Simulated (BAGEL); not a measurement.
# SnH2Cl2 (SMILES [Cl][SnH2][Cl]): a chain of runs

We compute a series of 15 runs (PBE0/ANO-RCC-VDZP, RI-MP2/ANO-RCC-VDZP) of Cl2H2Sn. 

Program for the calculation: BAGEL 1.2.2.

1 further run of the same task is left out (set aside as unsound or not needed).

## 1. The structure to begin with

The species is SnH2Cl2 (5 atoms), meant as a singlet with charge 0. SMILES: `[Cl][SnH2][Cl]`. One bond was lengthened or shortened from a relaxed shape.

Bond lengths: Cl1–Sn2 2.316 Å, Sn2–Cl3 1.969 Å, Sn2–H4 1.695 Å, Sn2–H5 1.695 Å. Angles: Cl1–Sn2–Cl3 106.5°, Cl1–Sn2–H4 107.8°, Cl1–Sn2–H5 107.8°, Cl3–Sn2–H4 107.8°, Cl3–Sn2–H5 107.8°, H4–Sn2–H5 118.6°.

## 2. A single-point energy at PBE0/ANO-RCC-VDZP (DKH2, density fitting with AutoAux) (run 1)

dft.json

```json
{ "bagel" : [

{
  "title" : "molecule",
  "basis" : "ano-rcc-vdzp.json",
  "df_basis" : "ano-rcc-vdzp-autoaux.json",
  "angstrom" : "true",
  "dkh" : "true",
  "geometry" : [
    { "atom" : "Cl", "xyz" : [   -1.861729,   -0.116412,    0.937590 ] },
    { "atom" : "Sn", "xyz" : [    0.125971,    0.106888,   -0.230310 ] },
    { "atom" : "Cl", "xyz" : [   -0.250400,    1.295500,   -1.753900 ] },
    { "atom" : "H", "xyz" : [    0.535771,   -1.416512,   -0.851010 ] },
    { "atom" : "H", "xyz" : [    1.234571,    0.896088,    0.780490 ] }
  ]
},
{ "title" : "ks", "xc_func" : "pbe0" },
{ "title" : "print", "file" : "orbitals.molden", "orbitals" : "true" }

]}
```

The basis set ANO-RCC-VDZP is read from a file made from the Basis Set Exchange's data (not shown).

Run with:

```
$ BAGEL_NUM_THREADS=1 BAGEL dft.json > dft.out
```

Output:

```text
* using 1 threads per process

  ===============================================================
  ===============================================================

  *** Geometry ***

  { "atom" : "Cl", "xyz" : [     -3.518158,     -0.219987,      1.771788 ] },
  { "atom" : "Sn", "xyz" : [      0.238051,      0.201989,     -0.435223 ] },
  { "atom" : "Cl", "xyz" : [     -0.473187,      2.448140,     -3.314391 ] },
  { "atom" : "H", "xyz" : [      1.012460,     -2.676820,     -1.608176 ] },
  { "atom" : "H", "xyz" : [      2.333001,      1.693361,      1.474912 ] },

  Number of auxiliary basis functions:     1028

  Since a DF basis is specified, we compute 2- and 3-index integrals:
    o Being stored without compression. Storage requirement is 0.065 GB

  Number of basis functions:       89
  Number of electrons      :       86

    * METHOD: MOLECULE                             1.84

  *** Kohn-Sham DFT ***

    * Removing 8206 points whose weight is below 1.00e-10
    * Grid points: 66324

  === Nuclear Repulsion ===
   510.1127816579

       - DIIS with orbital gradients will be used.

  === KS iteration (pbe0 / ano-rcc-vdzp.json) ===
      0      -6971.42206442          0.12839438           0.75
      1      -6880.53406848          0.18880208           0.71
      2      -6789.02656605          0.11183110           0.73
[... 70 lines of this table left out ...]
     73      -7099.06935473          0.00000000           0.73
    * SCF iteration converged.

    * Permanent dipole moment:
           (   -0.928252,     0.071427,     0.296217) a.u.

    * METHOD: KS                                  54.26

    * METHOD: PRINT                                0.02

  ===============================================================
```

It took 56 s on 1 thread of Arm Neoverse V2, shared host; peak memory 0.44 GiB.

## 3. Bond 3-2 at 2.316 A: a single-point energy at RI-MP2/ANO-RCC-VDZP (DKH2, density fitting with AutoAux) (run 2)

calc.json

```json
{ "bagel" : [

{
  "title" : "molecule",
  "basis" : "ano-rcc-vdzp.json",
  "df_basis" : "ano-rcc-vdzp-autoaux.json",
  "angstrom" : true,
  "dkh" : true,
  "geometry" : [
    { "atom" : "Cl", "xyz" : [      -1.795295,      -0.326217,       1.206522 ] },
    { "atom" : "Sn", "xyz" : [       0.192405,      -0.102917,       0.038622 ] },
    { "atom" : "Cl", "xyz" : [      -0.250400,       1.295500,      -1.753900 ] },
    { "atom" : "H", "xyz" : [       0.602205,      -1.626317,      -0.582078 ] },
    { "atom" : "H", "xyz" : [       1.301005,       0.686283,       1.049422 ] }
  ]
},

{ "title" : "hf" },

{ "title" : "mp2", "ncore" : 28 }

]}
```

The basis set ANO-RCC-VDZP is read from a file made from the Basis Set Exchange's data (not shown).

Run with:

```
$ BAGEL_NUM_THREADS=1 BAGEL calc.json > calc.out
```

Output:

```text
* using 1 threads per process

  ===============================================================
  ===============================================================

  *** Geometry ***

[... 29 lines left out ...]
    * SCF iteration converged.
[... 1 line left out ...]
    * Permanent dipole moment:
[... 2 lines left out ...]
    * METHOD: HF                                   6.45

  *** RHF ***

  === Nuclear Repulsion ===
   472.0222898931

      * DIIS with orbital gradients will be used.

  === RHF iteration (ano-rcc-vdzp.json) ===
      0      -7095.54900127          0.00000000           0.49
    * SCF iteration converged.

    * Permanent dipole moment:
           (   -1.116376,     0.539709,    -0.286963) a.u.

  === DF-MP2 calculation ===

    * freezing 28 orbitals
    * 3-index integral transformation done
    * assembly done

      MP2 correlation energy:   -0.7001518430      0.11

      MP2 total energy:       -7096.2491531151

    * METHOD: MP2                                  1.63

  ===============================================================
```

It took 10 s on 1 thread of Arm Neoverse V2, shared host; peak memory 0.29 GiB.

## 4. Bond 3-2 at 2.316 A: the energy at PBE0/ANO-RCC-VDZP (DKH2, density fitting with AutoAux) (run 3)

job.json

```json
{ "bagel" : [

{
  "title" : "molecule",
  "basis" : "ano-rcc-vdzp.json",
  "df_basis" : "ano-rcc-vdzp-autoaux.json",
  "angstrom" : true,
  "dkh" : true,
  "geometry" : [
    { "atom" : "Cl", "xyz" : [   -1.795295,   -0.326217,    1.206522 ] },
    { "atom" : "Sn", "xyz" : [    0.192405,   -0.102917,    0.038622 ] },
    { "atom" : "Cl", "xyz" : [   -0.250400,    1.295500,   -1.753900 ] },
    { "atom" : "H", "xyz" : [    0.602205,   -1.626317,   -0.582078 ] },
    { "atom" : "H", "xyz" : [    1.301005,    0.686283,    1.049422 ] }
  ]
},
{ "title" : "ks", "xc_func" : "pbe0" },
{ "title" : "print", "file" : "orbitals.molden", "orbitals" : true }

]}
```

The basis set ANO-RCC-VDZP is read from a file made from the Basis Set Exchange's data (not shown).

Run with:

```
$ BAGEL_NUM_THREADS=1 BAGEL job.json > job.out
```

Output:

```text
* using 1 threads per process

  ===============================================================
  ===============================================================

  *** Geometry ***

  { "atom" : "Cl", "xyz" : [     -3.392616,     -0.616461,      2.279996 ] },
  { "atom" : "Sn", "xyz" : [      0.363593,     -0.194485,      0.072985 ] },
  { "atom" : "Cl", "xyz" : [     -0.473187,      2.448140,     -3.314391 ] },
  { "atom" : "H", "xyz" : [      1.138003,     -3.073294,     -1.099968 ] },
  { "atom" : "H", "xyz" : [      2.458543,      1.296887,      1.983120 ] },

  Number of auxiliary basis functions:     1028

  Since a DF basis is specified, we compute 2- and 3-index integrals:
    o Being stored without compression. Storage requirement is 0.065 GB

  Number of basis functions:       89
  Number of electrons      :       86

    * METHOD: MOLECULE                             1.74

  *** Kohn-Sham DFT ***

    * Removing 7817 points whose weight is below 1.00e-10
    * Grid points: 66713

  === Nuclear Repulsion ===
   472.0222898931

       - DIIS with orbital gradients will be used.

  === KS iteration (pbe0 / ano-rcc-vdzp.json) ===
      0      -6970.01746691          0.12416849           0.69
      1      -6881.57804318          0.18045429           0.64
      2      -6721.69771760          0.14718141           0.70
[... 19 lines of this table left out ...]
     22      -7099.12951346          0.00000000           0.67
    * SCF iteration converged.

    * Permanent dipole moment:
           (   -0.996605,     0.481807,    -0.256183) a.u.

    * METHOD: KS                                  17.23

    * METHOD: PRINT                                0.02

  ===============================================================
```

Wall time 19 s (1 thread of Arm Neoverse V2, shared host); peak memory 0.45 GiB.

Runs 4 to 14 aren't shown in full; the table further down has their settings and results.

## 5. Bond 3-2 at 6.485 A: a single-point energy at PBE0/ANO-RCC-VDZP (DKH2, density fitting with AutoAux) (run 15)

dft.json

```json
{ "bagel": [

{
  "title": "molecule",
  "basis": "ano-rcc-vdzp.json",
  "df_basis": "ano-rcc-vdzp-autoaux.json",
  "angstrom": true,
  "dkh": true,
  "geometry": [
    { "atom": "Cl", "xyz": [   -0.998256,   -2.843332,    4.433015 ] },
    { "atom": "Sn", "xyz": [    0.989444,   -2.620032,    3.265115 ] },
    { "atom": "Cl", "xyz": [   -0.250400,    1.295500,   -1.753900 ] },
    { "atom": "H", "xyz": [    1.399244,   -4.143432,    2.644415 ] },
    { "atom": "H", "xyz": [    2.098044,   -1.830832,    4.275915 ] }
  ]
},
{ "title": "ks", "xc_func": "pbe0" },
{ "title": "print", "file": "orbitals.molden", "orbitals": true }

]}
```

The basis set ANO-RCC-VDZP is read from a file made from the Basis Set Exchange's data (not shown).

Run with:

```
$ BAGEL_NUM_THREADS=1 BAGEL dft.json > dft.out
```

Output:

```text
* using 1 threads per process

  ===============================================================
  ===============================================================

  *** Geometry ***

  { "atom" : "Cl", "xyz" : [     -1.886430,     -5.373119,      8.377184 ] },
  { "atom" : "Sn", "xyz" : [      1.869778,     -4.951143,      6.170173 ] },
  { "atom" : "Cl", "xyz" : [     -0.473187,      2.448140,     -3.314391 ] },
  { "atom" : "H", "xyz" : [      2.644188,     -7.829952,      4.997220 ] },
  { "atom" : "H", "xyz" : [      3.964729,     -3.459771,      8.080308 ] },

  Number of auxiliary basis functions:     1028

  Since a DF basis is specified, we compute 2- and 3-index integrals:
    o Being stored without compression. Storage requirement is 0.065 GB

  Number of basis functions:       89
  Number of electrons      :       86

    * METHOD: MOLECULE                             1.78

  *** Kohn-Sham DFT ***

    * Removing 5851 points whose weight is below 1.00e-10
    * Grid points: 68679

  === Nuclear Repulsion ===
   323.4142043957

       - DIIS with orbital gradients will be used.

  === KS iteration (pbe0 / ano-rcc-vdzp.json) ===
      0      -6960.91547029          0.12051549           0.80
      1      -6830.45541855          0.16818528           0.80
      2      -6751.57348333          0.09452729           0.81
[... 96 lines of this table left out ...]
     99      -7098.95749679          0.00000018           0.71
    * Max iteration reached in SCF.

    * Permanent dipole moment:
           (   -1.548858,     2.821812,    -3.336451) a.u.

    * METHOD: KS                                  77.78

    * METHOD: PRINT                                0.01

  ===============================================================
```

Wall time 80 s (1 thread of Arm Neoverse V2, shared host); peak memory 0.45 GiB.

The run stopped without converging.

## 6. Overview of the runs

| run | level | frozen core orbitals | partner | energy (Eh) | wall time |
| --- | --- | --- | --- | --- | --- |
| 1 | PBE0/ANO-RCC-VDZP (DKH2, density fitting with AutoAux) | – | bond 3-2 at 1.969 A | -7099.069355 | 56 s |
| 2 | RI-MP2/ANO-RCC-VDZP (DKH2, density fitting with AutoAux) | 28 | bond 3-2 at 2.316 A | -7096.249153 | 10 s |
| 3 | PBE0/ANO-RCC-VDZP (DKH2, density fitting with AutoAux) | – | bond 3-2 at 2.316 A | -7099.129513 | 19 s |
| 4 | RI-MP2/ANO-RCC-VDZP (DKH2, density fitting with AutoAux) | 28 | bond 3-2 at 2.664 A | -7096.229545 | 11 s |
| 5 | PBE0/ANO-RCC-VDZP (DKH2, density fitting with AutoAux) | – | bond 3-2 at 2.664 A | -7099.111525 | 18 s |
| 6 | RI-MP2/ANO-RCC-VDZP (DKH2, density fitting with AutoAux) | 28 | bond 3-2 at 3.127 A | -7096.182273 | 12 s |
| 7 | PBE0/ANO-RCC-VDZP (DKH2, density fitting with AutoAux) | – | bond 3-2 at 3.127 A | -7099.067562 | 18 s |
| 8 | RI-MP2/ANO-RCC-VDZP (DKH2, density fitting with AutoAux) | 28 | bond 3-2 at 3.706 A | -7096.131902 | 12 s |
| 9 | PBE0/ANO-RCC-VDZP (DKH2, density fitting with AutoAux) | – | bond 3-2 at 3.706 A | -7099.022254 | 23 s |
| 10 | RI-MP2/ANO-RCC-VDZP (DKH2, density fitting with AutoAux) | 28 | bond 3-2 at 4.401 A | -7096.092343 | 13 s |
| 11 | PBE0/ANO-RCC-VDZP (DKH2, density fitting with AutoAux) | – | bond 3-2 at 4.401 A | -7098.989235 | 27 s |
| 12 | RI-MP2/ANO-RCC-VDZP (DKH2, density fitting with AutoAux) | 28 | bond 3-2 at 5.327 A | -7096.066829 | 17 s |
| 13 | PBE0/ANO-RCC-VDZP (DKH2, density fitting with AutoAux) | – | bond 3-2 at 5.327 A | -7098.968142 | 36 s |
| 14 | RI-MP2/ANO-RCC-VDZP (DKH2, density fitting with AutoAux) | 28 | bond 3-2 at 6.485 A | -7096.062941 | 23 s |
| 15 | PBE0/ANO-RCC-VDZP (DKH2, density fitting with AutoAux) | – | bond 3-2 at 6.485 A | not converged | 80 s |

## 7. Outcome

```
                                                                 quantity           value
                                bond 3-2 at 6.485 A, run 14: total energy  -7096.06294 Eh
bond 3-2 at 6.485 A, run 14: correlation energy (28 core orbitals frozen)      -734.0 mEh
```

**Reading.** In runs 10, 11, 12, 13, 14 a closed-shell determinant meets a far-stretched bond, which it describes badly. All runs together took 6.3 min, the longest 80 s. 1 of the 15 runs did not end normally.
